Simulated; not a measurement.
# MgSi4N: a trial structure relaxed, part 3 of 3

Where does this trial cell of MgSi4N go when cell and atoms are let free?

DFT PBE, scalar-relativistic, plane waves, PAW.

### 6 Final relaxation

The end of the coarse run is made exact in the group found at a tolerance of 0.06 Å and reduced to its primitive cell.

input.yaml

```yaml
crystal:
  lattice:
    - [4.6414755206, 0.0, 0.0]
    - [-2.3207377603, 4.0196357118, 0.0]
    - [0.0, 0.0, 8.4798081457]
  atoms:
    - { symbol: Mg, position: [0.0, 0.0, 0.0] }
    - { symbol: Si, position: [0.0, 0.0, 0.6930067554] }
    - { symbol: Si, position: [0.0, 0.0, 0.3069932446] }
    - { symbol: Si, position: [0.3333333333, 0.6666666667, 0.0] }
    - { symbol: Si, position: [0.6666666667, 0.3333333333, 0.0] }
    - { symbol: "N", position: [0.0, 0.0, 0.5] }
basis:
  ecutwfc: 420
kpoints:
  mp_grid: { grid: [12, 12, 6] }
hamiltonian:
  xc: pbe
scf:
  occupations: { method: gaussian, width: 0.1 }
output:
  forces: true
  stress: true
  eigenvalues: true
  write_density: true
  write_potential: true
  elf: true
  volumetric_format: npy
relax:
  adjacent_minimum: "off"
  f_tol: 0.01
  max_steps: 80
  cell: { stress_tol: 0.05 }
```

On the command line:

```console
dft run input.yaml --threads 1 --pin off --max-ram 2560MiB --backend cpu --events-out ev --progress --plain --runs-dir out
```

Output:

```text
Warning: RAYON_NUM_THREADS=1 ignored (pool sized by the plan → 1); use --threads N
Engine: dft, aarch64-unknown-linux-gnu
Pseudopotentials: kind: paw
Pseudopotential: Mg, paw, valence charge 10, recommended cutoff 420 eV (normal), Mg.paw
Pseudopotential: Si, paw, valence charge 4, recommended cutoff 420 eV (normal), Si.paw
Pseudopotential: N, paw, valence charge 5, recommended cutoff 420 eV (normal), N.paw
Functional definition: PBE
  parameter kappa = 0.804
  parameter beta = 0.06672455060314922
  exchange = pbe_x(kappa = kappa, mu = beta*pi^2/3)
  correlation = pbe_c(beta = beta)
Crystal: 6 atoms, lattice volume = 158.208 Å³
Basis set: ecut = 420 eV, 3119 PW (Γ), exchange–correlation on 64×64×120 points (8 copies of the dense FFT grid, shifted against one another)
Bands: 22, of which v1, the nominal top of the filled ones, is band 16 counted from 1 (15 counted from 0)
Symmetry: 24 space group operations
Space group: P6/mmm (ITA 191), of the structure as read, at distance tolerance 5.4e-5 Å
k-points: 76 of 864
Non-local potential: Mg, projectors of the file, l = 0: 3, l = 1: 2, l = 2: 1
Non-local potential: Si, projectors of the file, l = 0: 2, l = 1: 2, l = 2: 2
Non-local potential: N, projectors of the file, l = 0: 2, l = 1: 2, l = 2: 1
PAW form: soft (Blöchl's): semilocal exchange-correlation on the pseudo side does not see the compensation charge
PAW one-centre angular grid: Mg, 110 points (default); XC on 64 Gauss nodes
PAW one-centre angular grid: Si, 110 points (default); XC on 64 Gauss nodes
PAW one-centre angular grid: N, 110 points (default); XC on 64 Gauss nodes
Initial density: superposition of atomic densities (neutral atoms: chi_scale 0, normalization atom), corrected by the library's trained network
Initial wavefunctions: pseudopotential atomic-orbital guess
Functional: x = pbe(κ = 0.804, μ = 0.2195149727645171), c = pbe(β = 0.06672455060314922)
SCF iter   1: F=—  HF=-4846.542581 eV  |F-HF|=—  |Δ(HF+E_count)|=         —  Δρ=6.34e-3  dr2=6.47e-2  ethr=1.77e-3  ⟨swp⟩=7.1  Hψ=9623  notcnv=0
preconditioner: auto → LDOS  [metal: Δε(μ)=0.011 eV  Ē_g=6.502 eV  σ=0.100 eV  W_gap=0.06  n_scr=22 (ndim 8)  ℏωp=13.5 eV  f_vac=0.076  D(μ)=3.39/eV (n_scr^D=22)  β→1.0]
SCF iter   2: F=—  HF=-4846.552966 eV  |F-HF|=—  |Δ(HF+E_count)|=   1.04e-2  Δρ=6.60e-3  dr2=7.69e-2  ethr=2.09e-4  ⟨swp⟩=2.0  Hψ=3539  notcnv=0  defer=81
SCF iter   3: F=—  HF=-4846.538068 eV  |F-HF|=—  |Δ(HF+E_count)|=   1.49e-2  Δρ=7.06e-4  dr2=1.17e-3  ethr=2.09e-4  ⟨swp⟩=2.0  Hψ=2733  notcnv=0  defer=81
SCF iter   4: F=—  HF=-4846.538590 eV  |F-HF|=—  |Δ(HF+E_count)|=   5.22e-4  Δρ=1.61e-4  dr2=1.07e-4  ethr=3.76e-6  ⟨swp⟩=2.0  Hψ=2736  notcnv=0  defer=78
SCF iter   5: F=—  HF=-4846.538599 eV  |F-HF|=—  |Δ(HF+E_count)|=   8.79e-6  Δρ=4.64e-5  dr2=5.81e-6  ethr=3.45e-7  ⟨swp⟩=2.1  Hψ=2676  notcnv=0  defer=78
SCF iter   6: F=—  HF=-4846.538490 eV  |F-HF|=—  |Δ(HF+E_count)|=   1.09e-4  Δρ=1.05e-5  dr2=2.00e-7  ethr=1.87e-8  ⟨swp⟩=2.0  Hψ=2712  notcnv=0  defer=74
SCF iter   7: F=-4846.538490 eV  HF=-4846.538490 eV  |F-HF|=1.40e-9  |Δ(HF+E_count)|=   1.22e-7  Δρ=3.04e-6  dr2=1.84e-8  ethr=3.23e-10  ⟨swp⟩=14.2  Hψ=12909  notcnv=0
SCF 1 converged in 7 iterations: F = -4846.538490 eV  dr2 = 1.84e-8
relax step   1: F+E_penalty+E_count = -4846.53849004 eV  Δ(F+E_penalty+E_count) = +0.000e0 eV  max|allowed force component| = 1.484e-2 eV/Å  Δτ_max = 0.0000 Å  P = -0.056 GPa  Ω = 158.208 Å³  (7 SCF iters, dr2 threshold 1.00e-7 eV, accepted)
Crystal: 6 atoms, lattice volume = 157.952 Å³
Basis set: ecut = 420 eV, 3095 PW (Γ), exchange–correlation on 64×64×120 points (8 copies of the dense FFT grid, shifted against one another)
Initial density: handed on by an earlier stage of this run
Initial wavefunctions: those handed on with the density
iter 1 solved again at ethr=4.60e-7 eV; its pass at ethr=3.10e-3 eV (dr2=1.43e-4 eV) is discarded
SCF iter   1: F=—  HF=-4846.538803 eV  |F-HF|=—  |Δ(HF+E_count)|=         —  Δρ=1.34e-4  dr2=1.42e-4  ethr=4.60e-7  ⟨swp⟩=1.5  Hψ=8480  notcnv=0
preconditioner: auto → LDOS  [metal: Δε(μ)=0.001 eV  Ē_g=6.492 eV  σ=0.100 eV  W_gap=0.01  n_scr=22 (ndim 8)  ℏωp=13.5 eV  f_vac=0.093  D(μ)=3.29/eV (n_scr^D=22)  β→1.0]
SCF iter   2: F=—  HF=-4846.538779 eV  |F-HF|=—  |Δ(HF+E_count)|=   2.42e-5  Δρ=3.57e-5  dr2=3.89e-6  ethr=4.57e-7  ⟨swp⟩=2.0  Hψ=2006  notcnv=0
SCF iter   3: F=—  HF=-4846.538673 eV  |F-HF|=—  |Δ(HF+E_count)|=   1.05e-4  Δρ=1.01e-5  dr2=3.95e-7  ethr=1.25e-8  ⟨swp⟩=2.0  Hψ=2789  notcnv=0
SCF iter   4: F=-4846.538673 eV  HF=-4846.538673 eV  |F-HF|=1.01e-9  |Δ(HF+E_count)|=   9.53e-8  Δρ=2.54e-6  dr2=1.02e-8  ethr=4.44e-11  ⟨swp⟩=7.4  Hψ=11580  notcnv=0
SCF 2 converged in 4 iterations: F = -4846.538673 eV  dr2 = 1.02e-8
relax step   2: F+E_penalty+E_count = -4846.53867340 eV  Δ(F+E_penalty+E_count) = -1.834e-4 eV  max|allowed force component| = 3.310e-3 eV/Å  Δτ_max = 0.0012 Å  P = -0.016 GPa  Ω = 157.952 Å³  energy of the carried Pulay correction = +9.994e-5 eV  (4 SCF iters, dr2 threshold 1.38e-8 eV, accepted)
Initial wavefunctions: pseudopotential atomic-orbital guess (no wavefunctions were taken with the density)
iter 1 solved again at ethr=8.53e-7 eV; its pass at ethr=3.10e-3 eV (dr2=2.64e-4 eV) is discarded
SCF iter   1: F=—  HF=-4846.538673 eV  |F-HF|=—  |Δ(HF+E_count)|=         —  Δρ=5.83e-6  dr2=1.98e-8  ethr=8.53e-7  ⟨swp⟩=3.1  Hψ=13780  notcnv=0
eigensolver tolerance schedule: the retry pair's looser diagonalisation over-reported the residual by 13348.24 of it (diagonalisation noise at an unbounded share of the residual, at the tolerance the schedule requests for it); recorded, not acted on — ethr = c·dr2/N_el stays at c = 1.0e-1
preconditioner: auto → LDOS  [metal: Δε(μ)=0.007 eV  Ē_g=6.490 eV  σ=0.100 eV  W_gap=0.04  n_scr=22 (ndim 8)  ℏωp=13.5 eV  f_vac=0.093  D(μ)=3.28/eV (n_scr^D=22)  β→1.0]
SCF iter   2: F=—  HF=-4846.538571 eV  |F-HF|=—  |Δ(HF+E_count)|=   1.02e-4  Δρ=4.61e-6  dr2=1.70e-8  ethr=6.39e-11  ⟨swp⟩=4.0  Hψ=4214  notcnv=0
SCF iter   3: F=—  HF=-4846.538571 eV  |F-HF|=—  |Δ(HF+E_count)|=  4.20e-10  Δρ=1.98e-6  dr2=2.99e-9  ethr=5.48e-11  ⟨swp⟩=2.4  Hψ=2887  notcnv=0
SCF iter   4: F=—  HF=-4846.538571 eV  |F-HF|=—  |Δ(HF+E_count)|=   1.33e-9  Δρ=7.98e-7  dr2=6.38e-10  ethr=9.65e-12  ⟨swp⟩=2.0  Hψ=2556  notcnv=0
SCF iter   5: F=—  HF=-4846.538571 eV  |F-HF|=—  |Δ(HF+E_count)|=  4.73e-11  Δρ=5.16e-7  dr2=2.11e-10  ethr=2.06e-12  ⟨swp⟩=2.3  Hψ=2666  notcnv=0
SCF iter   6: F=-4846.538571 eV  HF=-4846.538571 eV  |F-HF|=5.46e-12  |Δ(HF+E_count)|=  4.00e-11  Δρ=1.27e-7  dr2=1.23e-11  ethr=1.00e-12  ⟨swp⟩=4.9  Hψ=8391  notcnv=0
SCF 3 converged in 6 iterations: F = -4846.538571 eV  dr2 = 1.23e-11
relax step   3: F+E_penalty+E_count = -4846.53857085 eV  Δ(F+E_penalty+E_count) = +1.025e-4 eV  max|allowed force component| = 3.402e-3 eV/Å  Δτ_max = 0.0000 Å  P = -0.017 GPa  Ω = 157.952 Å³  stress off target by 3.74e-2 GPa  SCF on the basis re-selected at this cell (its energy is not comparable with the rows above)  (6 SCF iters)
basis re-selected at this cell: Δ(F+E_penalty+E_count) = +1.025e-4 eV, ΔP = -0.001 GPa vs the last step (what re-selecting the basis moved, of the pressure what is left beyond the Pulay correction that the steps carried, after the strain that the cell walked since its last selection, with what the two solves' SCF thresholds leave and, on support functions, any second-order correction that the steps lacked; it is no measure of the basis error at this ecutwfc). This SCF's stress stands 3.74e-2 GPa from its target on what of the cell is left free (relax.cell.stress_tol is 5.00e-2 GPa) and its largest allowed force component is 3.40e-3 eV/Å (relax.f_tol is 1.00e-2 eV/Å): within both
SCF converged after 6 iterations
Free energy (F): -4846.538571 eV
Harris-Foulkes:  -4846.538571 eV  (|F-HF|=5.46e-12)
Internal energy: -4846.522174 eV  (E = F + TS)
E sigma→0 (E₀):  -4846.530372 eV
Entropy (-TS):   -0.016397 eV (-2.733 meV/atom)
Fermi energy:    3.328272 eV
--- Per-component energies (eV) ---
  E_band       = -432.601317
  E_kinetic    = 356.280853
  E_local      = -2839.571339  (includes V_loc(G=0)·N_el)
  E_nonlocal   = 246.525276
  E_hartree    = 1074.931965
  E_xc         = -304.127631
  E_vxc        = -292.458901  (∫ρ·V_xc dr)
  E_paw        = -2467.611540  (= ΣΔE_a)
  E_vpaw       = -53.241250  (= ΣTr[D̂ρ^β])
  E_aug_tail   = 0.000125  (compensation charges beyond the density's cutoff)
  E_ewald      = -912.949882
  E_smearing   = -0.016397  (= −TS)
  E_closure    = -0.000000  (closes the sum)
  Σ components = -4846.538571   (vs F -4846.538571, Δ=0.00e0)
--- Forces (eV/Å), atoms counted from 1 ---
  atom   1  Mg    -0.00000000    -0.00000000     0.00000000
  atom   2  Si    -0.00000000    -0.00000000     0.00340188
  atom   3  Si     0.00000000     0.00000000    -0.00340188
  atom   4  Si     0.00000000     0.00000000     0.00000000
  atom   5  Si    -0.00000000    -0.00000000    -0.00000000
  atom   6  N     -0.00000000    -0.00000000     0.00000000
  max |Σ_I F_I| component: 4.63e-18 eV/Å
--- Stress (GPa, compression-positive) ---
       -0.006698       0.000000      -0.000000
        0.000000      -0.006698       0.000000
       -0.000000       0.000000      -0.037361
  P = ⅓ Tr σ = -0.0169 GPa (-0.169 kbar)
--- Band table (eV; the first three rows and the last of 76) ---
  k-point 0: bands = ["-72.3342", "-39.1153", "-39.0807", "-39.0807", "-12.8425", "-7.1227", "-6.1339", "-1.7048", "-1.6117", "-0.3635", "-0.3635", "0.5531", "0.9077", "0.9077", "2.7163", "2.7163", "3.2632", "4.2285", "4.2285", "4.7812", "6.4869", "6.9557"]
  k-point 1: bands = ["-72.3342", "-39.1153", "-39.0807", "-39.0807", "-12.8423", "-7.1614", "-6.0568", "-2.2535", "-1.0184", "-0.3608", "-0.3608", "0.5532", "0.9078", "0.9078", "2.6507", "2.6507", "3.1070", "4.4089", "4.4089", "4.8960", "6.4848", "6.7128"]
  k-point 2: bands = ["-72.3342", "-39.1153", "-39.0807", "-39.0807", "-12.8419", "-7.2276", "-5.9073", "-2.6920", "-0.4722", "-0.3553", "-0.3553", "0.5533", "0.9080", "0.9080", "2.5410", "2.5410", "2.7909", "4.8532", "4.8532", "5.1847", "6.1379", "6.1593"]
  k-point 75: bands = ["-72.3342", "-39.1153", "-39.0809", "-39.0809", "-12.8091", "-6.0320", "-4.6965", "-4.6965", "-2.5845", "-1.9767", "-0.7828", "-0.7828", "1.0896", "2.1613", "2.1613", "3.3454", "3.3454", "4.8087", "4.8087", "6.4452", "6.4720", "6.6174"]
--- Relaxed structure (2 steps of the walk, 2 accepted, 1 SCFs on fresh bases) ---
  F+E_penalty+E_count = -4846.53857085 eV   max|allowed force component| = 3.402e-3 eV/Å   (the final SCF, on the basis selected at the relaxed cell)
  cell:  # Å, volume = 157.9521 Å³
    - [4.639407459500879, 0.0, 0.0]
    - [-2.3197037297504397, 4.0178447184347865, 0.0]
    - [0.0, 0.0, 8.473633618195924]
  atoms:
    - { symbol: Mg, position: [3.714675820511239e-35, 1.6636474622923408e-37, 0.0] }
    - { symbol: Si, position: [3.6930644060319404e-35, 1.6636474622923408e-37, 0.6931525963163856] }
    - { symbol: Si, position: [3.640707518561235e-35, 4.159118655730711e-37, 0.3068474036836145] }
    - { symbol: Si, position: [0.3333333333333333, 0.6666666666666667, 0.0] }
    - { symbol: Si, position: [0.6666666666666667, 0.3333333333333333, 0.0] }
    - { symbol: N, position: [3.6772437526096636e-35, -5.822766118022769e-37, 0.5] }
```

It took 44 s on 1 thread of Arm Neoverse V2, shared host; peak memory 0.52 GiB.

Relaxation path:

```csv
step,energy from step 1 (eV/cell),largest force component (eV/Å),pressure (GPa),volume (Å³)
1,0.0000,0.0148,-0.06,158.21
2,-0.0002,0.0033,-0.02,157.95
3,-0.0001,0.0034,-0.02,157.95
```

Step 1 is the start. Step 3 repeats the geometry before it on a plane-wave basis chosen anew for that cell, so its energy need not be comparable with the rows above.

|  | before | after | change |
| --- | --- | --- | --- |
| a (Å) | 4.641 | 4.639 | 0.0 % |
| b (Å) | 4.641 | 4.639 | 0.0 % |
| c (Å) | 8.480 | 8.474 | -0.1 % |
| volume (Å³/atom) | 26.37 | 26.33 | -0.2 % |
| shortest distance (Å) | 1.637 | 1.637 | 0.0 % |
| space group (0.01 Å) | P6/mmm | P6/mmm | same |

Forces and stress were held to the start's 24 operations: a distortion of lower symmetry was not tested.

Density in a lattice plane of the grid's cell (edges 4.64 and 8.47 Å, at 0.000 of the third edge), which holds Mg and Si and N.

Ten even steps from '0' (0.01 e/Å³) to '9' (31.42 e/Å³):
```
21000000000001
00000000000000
00000000000000
00000000000000
00000000000000
00000000000000
00000000000000
00000000000000
00000000000000
10000000000000
00000000000000
00000000000000
00000000000000
00000000000000
00000000000000
00000000000000
00000000000000
00000000000000
21000000000001
94000000000004
```
Columns run along the first of these edges and rows up along the second, over one cell in 14 and 20 even steps from the bottom left corner. Atoms in the plane (fractional): Mg at (0.00, 0.00), Si at (0.00, 0.69), Si at (0.00, 0.31), N at (0.00, 0.50).

ELF in the same plane.

Ten even steps from '0' (0.00) to '9' (0.93):
```
44114556554114
00023344433200
66532222222356
99974111114799
89997200027999
86787300037876
22454200024542
88753100013578
78864100014688
05874100014785
78864100014688
88753100013578
22454200024542
86787300037876
89997200027999
99974111114799
66532222222356
00023344433200
44114556554114
13215666665123
```
Columns run along the first of these edges and rows up along the second, over one cell in 14 and 20 even steps from the bottom left corner. Atoms in the plane (fractional): Mg at (0.00, 0.00), Si at (0.00, 0.69), Si at (0.00, 0.31), N at (0.00, 0.50).

Both are smooth fields of the valence electrons: close to the nuclei they are not physical.

The highest ELF values outside the cores: 0.94 on the Si–Mg line, 0.9 Å from Si; 0.94 beside Si, off the lines to its neighbours, 0.9 Å from Si; 0.86 in the shell around N, 0.7 Å from N.

### 7 A further run, with the input changed

input.yaml, as its differences from that of step 6:

```diff
@@ -18,12 +18,10 @@
   xc: pbe
+  pseudopotentials: { kind: nc }
 scf:
   occupations: { method: gaussian, width: 0.1 }
+  max_iter: 50
 output:
   forces: true
+  eigenvalues: true
   stress: true
-  eigenvalues: true
-  write_density: true
-  write_potential: true
-  elf: true
-  volumetric_format: npy
 relax:
@@ -33 +31,4 @@
   cell: { stress_tol: 0.05 }
+magnetization:
+  spin_polarized: true
+  spin_orbit: true
```

On the command line:

```console
dft run input.yaml --threads 1 --pin off --max-ram 2560MiB --backend cpu --events-out ev --progress --plain --runs-dir out
```

Output:

```text
Error: 2 input errors — fix all and re-run
  1. inconsistent input (magnetization.spin_orbit, magnetization.noncollinear): true requires noncollinear: true — spin–orbit coupling acts on 2-spinor wavefunctions; set both flags
  2. inconsistent input (magnetization.spin_orbit, hamiltonian.pseudopotentials.kind): true requires a fully-relativistic hamiltonian.pseudopotentials.kind (nc_fr or paw_fr), or kind: all_electron without datasets and paw, which then solves Dirac's equation on LAPW. paw_fr resolves this project's PAW files (source: dft) by j as it reads them
```

It took 0.02 s on 1 thread of Arm Neoverse V2, shared host; peak memory 0.03 GiB.

### 8 What went wrong

The program refused the input before any cycle. It says: «2 input errors — fix all and re-run 1. inconsistent input (magnetization.spin_orbit, magnetization.noncollinear): true requires noncollinear: true — spin–orbit coupling acts on 2-spinor wavefunctions; set both flags»

Look at the input: magnetization.spin_orbit is true. Spin-orbit coupling was asked of a set-up that can't carry it.

Remedy: delete magnetization.spin_orbit (the default then holds).

### 9 Outcome

What follows sums up all 3 parts. Changes of volume or cell count from the first structure of part 1.

```
                                                              quantity                                                                       value
                                symmetry at the end (tolerance 0.05 Å)                                                space group P6/mmm (No. 191)
                                                     conventional cell  a = 4.639 Å, b = 4.639 Å, c = 8.474 Å, α = 90.00°, β = 90.00°, γ = 120.00°
                                                                volume                                                               26.33 Å³/atom
energy over the elements (uncorrected; H, N, O, F and Cl as molecules)                                                               +0.75 eV/atom
                                                       gap on the mesh                                                                none (metal)
```

The space group P6/mmm (No. 191) is kept, and the volume per atom grows by 76.5 % from the first guess. With a positive formation energy it can't be a ground state. No finished test with a distortion of lower symmetry is shown, so the end may be a saddle point. A spin-polarised run here lost its starting moments, which speaks against magnetism, though one start doesn't rule it out. Where forces pass 15 eV/Å atoms stand far too close, the PAW spheres overlap strongly and those numbers are rough. Other magnetic orders were not searched.
